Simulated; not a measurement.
# Li6Mg2HO: the cost of one run

Computed with an electronic-structure code (DFT LDA, scalar-relativistic, plane waves, PAW, unless a step's input says otherwise).

## Step 1: The starting structure

The structure is triclinic, space group P1 (No. 1). Conventional cell: a = 4.303 Å, b = 4.303 Å, c = 27.555 Å, α = 90.00°, β = 90.00°, γ = 90.00°. Li (site symmetry 1) is surrounded by 6 Li at 3.04 Å and 2 Mg at 3.04 Å. Li (site symmetry 1) is surrounded by 8 Li at 3.04 Å and 4 Mg at 3.04 Å. Mg (site symmetry 1) has 12 Li at 3.04 Å as nearest neighbours. Around Li (site symmetry 1) lie 1 O at 2.37 Å. Li (site symmetry 1) has 1 H at 2.15 Å and 2 O at 2.16 Å as nearest neighbours. Around Mg (site symmetry 1) lie 2 O at 2.16 Å and 1 H at 2.23 Å. Only part of the 10 independent sites is listed.

Coordinates:

```xyz
10
Lattice="4.3034 0.0000 0.0000 0.0000 4.3034 0.0000 0.0000 0.0000 27.5552" Properties=species:S:1:pos:R:3 pbc="T T T"
Li    2.1517    0.0000   10.0000
Li    0.0000    2.1517   10.0000
Li    2.1517    2.1517   12.1517
Mg    0.0000    0.0000   12.1517
Li    2.1517    0.0000   14.3034
Li    0.0000    2.1517   14.3034
Li    2.1517    2.1517   16.4552
Mg    0.0000    0.0000   16.4552
O     2.1517    0.0000   16.6752
H     1.9090    3.9855   17.5552
```

Slab cut from the bulk at the bulk's listed lattice constants, lower half held.

## Step 2: Relaxing the atoms

Contents of input.yaml:

```yaml
crystal:
  lattice:
    - [4.30344196, 0.0, 0.0]
    - [0.0, 4.30344196, 0.0]
    - [0.0, 0.0, 27.5551628]
  atoms:
    - { symbol: Li, position: [0.5, 0.0, 0.3629083984] }
    - { symbol: Li, position: [0.0, 0.5, 0.3629083984] }
    - { symbol: Li, position: [0.5, 0.5, 0.4409961612] }
    - { symbol: Mg, position: [0.0, 0.0, 0.4409961612] }
    - { symbol: Li, position: [0.5, 0.0, 0.519083915] }
    - { symbol: Li, position: [0.0, 0.5, 0.519083915] }
    - { symbol: Li, position: [0.5, 0.5, 0.5971716778] }
    - { symbol: Mg, position: [0.0, 0.0, 0.5971716778] }
    - { symbol: O, position: [0.5, 0.0, 0.6051556625], spin: 1.0 }
    - { symbol: H, position: [0.4435956829, 0.9261214338, 0.6370916016] }
basis:
  ecutwfc: 600.0
  fft_grid_basis: typed
kpoints:
  mp_grid: { grid: [6, 6, 1] }
hamiltonian:
  xc: lda
scf:
  occupations: { method: gaussian, width: 0.1 }
output:
  forces: true
  eigenvalues: true
  populations: true
efield:
  axis: 3
  dipole_correction: true
  ramp_width: 0.04
magnetization:
  spin_polarized: true
relax:
  adjacent_minimum: "off"
  f_tol: 0.04
  max_steps: 40
  constraints: [{ sites: [0, 1, 2, 3] }]
```

Command:

```
> dft run input.yaml --threads 1 --pin off --max-ram 2211MiB --backend cpu --events-out ev --progress --plain --runs-dir out
```

**Question.** How long does this run take on 1 thread of Arm Neoverse N1, shared host, and how much memory does it need?

About 30 min, with a peak of 1.4 GiB.
